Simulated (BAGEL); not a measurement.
# CH3Cu (SMILES [CH3][Cu]): HF/3-21G (density fitting with qzvpp-jkfit)

Aim: the energy change on altering one bond length of CH3Cu at HF/3-21G (density fitting with qzvpp-jkfit), from 2 runs. 

The results are computed with BAGEL 1.2.2.

12 further runs of the same task are left out: 8 that didn't finish, 4 set aside as unsound or not needed. Runs told in other sessions of the task aren't counted.

## 1. The molecule

The species is CH3Cu (5 atoms), meant as a singlet with charge 0. As SMILES, `[CH3][Cu]`. Geometry: relaxed at PBE0-D4/def2-TZVP.

Bond lengths: C1–Cu2 1.901 Å, C1–H3 1.091 Å, C1–H4 1.091 Å, C1–H5 1.091 Å. Angles: Cu2–C1–H3 108.7°, Cu2–C1–H4 108.7°, Cu2–C1–H5 108.7°, H3–C1–H4 110.2°, H3–C1–H5 110.2°, H4–C1–H5 110.2°.

## 2. A single-point energy at HF/3-21G (density fitting with qzvpp-jkfit)

Contents of calc.json:

```json
{ "bagel": [

{
  "title": "molecule",
  "basis": "3-21g.json",
  "df_basis": "qzvpp-jkfit",
  "angstrom": true,
  "geometry": [
    { "atom": "C", "xyz": [      -0.150500,      -0.011200,      -0.063800 ] },
    { "atom": "Cu", "xyz": [       1.645400,      -0.050900,       0.557400 ] },
    { "atom": "H", "xyz": [      -0.698700,      -0.835400,       0.396000 ] },
    { "atom": "H", "xyz": [      -0.148200,      -0.119400,      -1.149800 ] },
    { "atom": "H", "xyz": [      -0.598100,       0.943200,       0.218900 ] }
  ]
},

{
  "title": "hf"
},

{
  "title": "print",
  "file": "orbitals.molden",
  "orbitals": true
}

]}
```

The basis set 3-21G is read from a file made from the Basis Set Exchange's data (not shown).

Run with:

```
$ BAGEL_NUM_THREADS=1 BAGEL calc.json > calc.out
```

Output:

```text
* using 1 threads per process

  ===============================================================
  ===============================================================

  *** Geometry ***

  { "atom" : "C", "xyz" : [     -0.284404,     -0.021165,     -0.120565 ] },
  { "atom" : "Cu", "xyz" : [      3.109355,     -0.096187,      1.053333 ] },
  { "atom" : "H", "xyz" : [     -1.320352,     -1.578677,      0.748332 ] },
  { "atom" : "H", "xyz" : [     -0.280057,     -0.225633,     -2.172807 ] },
  { "atom" : "H", "xyz" : [     -1.130245,      1.782390,      0.413661 ] },

  Number of auxiliary basis functions:      393

  Since a DF basis is specified, we compute 2- and 3-index integrals:
    o Being stored without compression. Storage requirement is 0.006 GB

  Number of basis functions:       42
  Number of electrons      :       38

    * METHOD: MOLECULE                             0.09

  *** RHF ***

  === Nuclear Repulsion ===
    76.6427784355

      * DIIS with orbital gradients will be used.

  === RHF iteration (3-21g.json) ===
      0      -1669.75761870          0.05035251           0.01
      1      -1656.91477627          0.26385377           0.01
      2      -1670.01442019          0.00803505           0.01
      3      -1670.04803130          0.00448710           0.01
      4      -1670.05673769          0.00312718           0.01
      5      -1670.06807814          0.00245384           0.01
      6      -1670.07536984          0.00173561           0.01
      7      -1670.07682065          0.00029949           0.01
      8      -1670.07685922          0.00009033           0.01
      9      -1670.07686492          0.00004412           0.01
     10      -1670.07686679          0.00002015           0.01
     11      -1670.07686696          0.00000525           0.01
     12      -1670.07686698          0.00000424           0.01
     13      -1670.07686702          0.00000284           0.01
     14      -1670.07686704          0.00000143           0.01
     15      -1670.07686704          0.00000055           0.01
     16      -1670.07686704          0.00000023           0.01
     17      -1670.07686704          0.00000020           0.01
     18      -1670.07686704          0.00000011           0.01
     19      -1670.07686704          0.00000009           0.01
     20      -1670.07686704          0.00000007           0.01
     21      -1670.07686704          0.00000006           0.01
     22      -1670.07686704          0.00000004           0.01
     23      -1670.07686704          0.00000003           0.01
     24      -1670.07686704          0.00000002           0.01
     25      -1670.07686704          0.00000001           0.01
    * SCF iteration converged.

    * Permanent dipole moment:
           (   -0.873003,     0.019283,    -0.301981) a.u.

    * METHOD: HF                                   0.40

    * METHOD: PRINT                                0.00

  ===============================================================
```

Run time: 0.64 s. Hardware: 1 thread of Arm Neoverse V2, shared host.

## 3. The distorted shape

Contents of input.json:

```json
{ "bagel" : [

{
  "title" : "molecule",
  "basis" : "3-21g.json",
  "df_basis" : "qzvpp-jkfit",
  "angstrom" : true,
  "geometry" : [
    { "atom" : "C", "xyz" : [      -0.419863,      -0.005245,      -0.156972 ] },
    { "atom" : "Cu", "xyz" : [       1.645400,      -0.050900,       0.557400 ] },
    { "atom" : "H", "xyz" : [      -0.968063,      -0.829445,       0.302828 ] },
    { "atom" : "H", "xyz" : [      -0.417563,      -0.113445,      -1.242972 ] },
    { "atom" : "H", "xyz" : [      -0.867463,       0.949155,       0.125728 ] }
  ]
},

{ "title" : "hf" },

{ "title" : "print", "file" : "orbitals.molden", "orbitals" : true }

]}
```

The basis set 3-21G is read from a file made from the Basis Set Exchange's data (not shown).

Run with:

```
$ BAGEL_NUM_THREADS=1 BAGEL input.json > input.out
```

Output:

```text
* using 1 threads per process

  ===============================================================
  ===============================================================

  *** Geometry ***

  { "atom" : "C", "xyz" : [     -0.793426,     -0.009912,     -0.296634 ] },
  { "atom" : "Cu", "xyz" : [      3.109355,     -0.096187,      1.053333 ] },
  { "atom" : "H", "xyz" : [     -1.829374,     -1.567424,      0.572262 ] },
  { "atom" : "H", "xyz" : [     -0.789080,     -0.214380,     -2.348877 ] },
  { "atom" : "H", "xyz" : [     -1.639267,      1.793643,      0.237591 ] },

  Number of auxiliary basis functions:      393

  Since a DF basis is specified, we compute 2- and 3-index integrals:
    o Being stored without compression. Storage requirement is 0.006 GB

  Number of basis functions:       42
  Number of electrons      :       38

    * METHOD: MOLECULE                             0.08

  *** RHF ***

  === Nuclear Repulsion ===
    68.5489020757

      * DIIS with orbital gradients will be used.

  === RHF iteration (3-21g.json) ===
      0      -1669.72931149          0.05060080           0.01
      1      -1654.30038227          0.22283580           0.01
      2      -1669.92891457          0.01876551           0.01
      3      -1669.99252149          0.00787388           0.01
      4      -1670.00766168          0.00418800           0.01
      5      -1670.01965128          0.00281889           0.01
      6      -1670.03413802          0.00267689           0.01
      7      -1670.03903432          0.00193850           0.01
      8      -1670.04099318          0.00044830           0.01
      9      -1670.04110979          0.00013407           0.01
     10      -1670.04113480          0.00005333           0.01
     11      -1670.04113676          0.00001743           0.01
     12      -1670.04113703          0.00001367           0.01
     13      -1670.04113719          0.00001072           0.01
     14      -1670.04113741          0.00000849           0.01
     15      -1670.04113763          0.00000562           0.01
     16      -1670.04113773          0.00000468           0.01
     17      -1670.04113774          0.00000275           0.01
     18      -1670.04113775          0.00000236           0.01
     19      -1670.04113776          0.00000088           0.01
     20      -1670.04113776          0.00000050           0.01
     21      -1670.04113776          0.00000035           0.01
     22      -1670.04113776          0.00000030           0.01
     23      -1670.04113776          0.00000024           0.01
     24      -1670.04113776          0.00000020           0.01
     25      -1670.04113776          0.00000017           0.01
     26      -1670.04113776          0.00000013           0.01
     27      -1670.04113776          0.00000010           0.01
     28      -1670.04113776          0.00000007           0.01
     29      -1670.04113776          0.00000004           0.01
     30      -1670.04113776          0.00000002           0.01
     31      -1670.04113776          0.00000001           0.01
     32      -1670.04113776          0.00000001           0.01
    * SCF iteration converged.

    * Permanent dipole moment:
           (   -1.125917,     0.024872,    -0.389459) a.u.

    * METHOD: HF                                   0.48

    * METHOD: PRINT                                0.00

  ===============================================================
```

It took 0.7 s on 1 thread of Arm Neoverse V2, shared host.

## 4. Summary of results

At HF/3-21G (density fitting with qzvpp-jkfit):

```
                                                          quantity           value
                                         first shape: total energy  -1670.07687 Eh
                                        first shape: dipole moment          2.35 D
                                          first shape: HOMO energy        -7.90 eV
                                          first shape: LUMO energy         1.25 eV
                                        first shape: HOMO–LUMO gap         9.15 eV
                                     distorted shape: total energy  -1670.04114 Eh
                                    distorted shape: dipole moment          3.03 D
                                      distorted shape: HOMO energy        -8.13 eV
                                      distorted shape: LUMO energy         1.04 eV
                                    distorted shape: HOMO–LUMO gap         9.17 eV
energy change with the C1–Cu2 bond stretched from 1.901 to 2.186 Å        0.972 eV
```

With the C1–Cu2 bond stretched from 1.901 to 2.186 Å the energy rises by 0.97 eV (93.8 kJ/mol). The first shape isn't relaxed at this level, so the change isn't measured from a minimum.
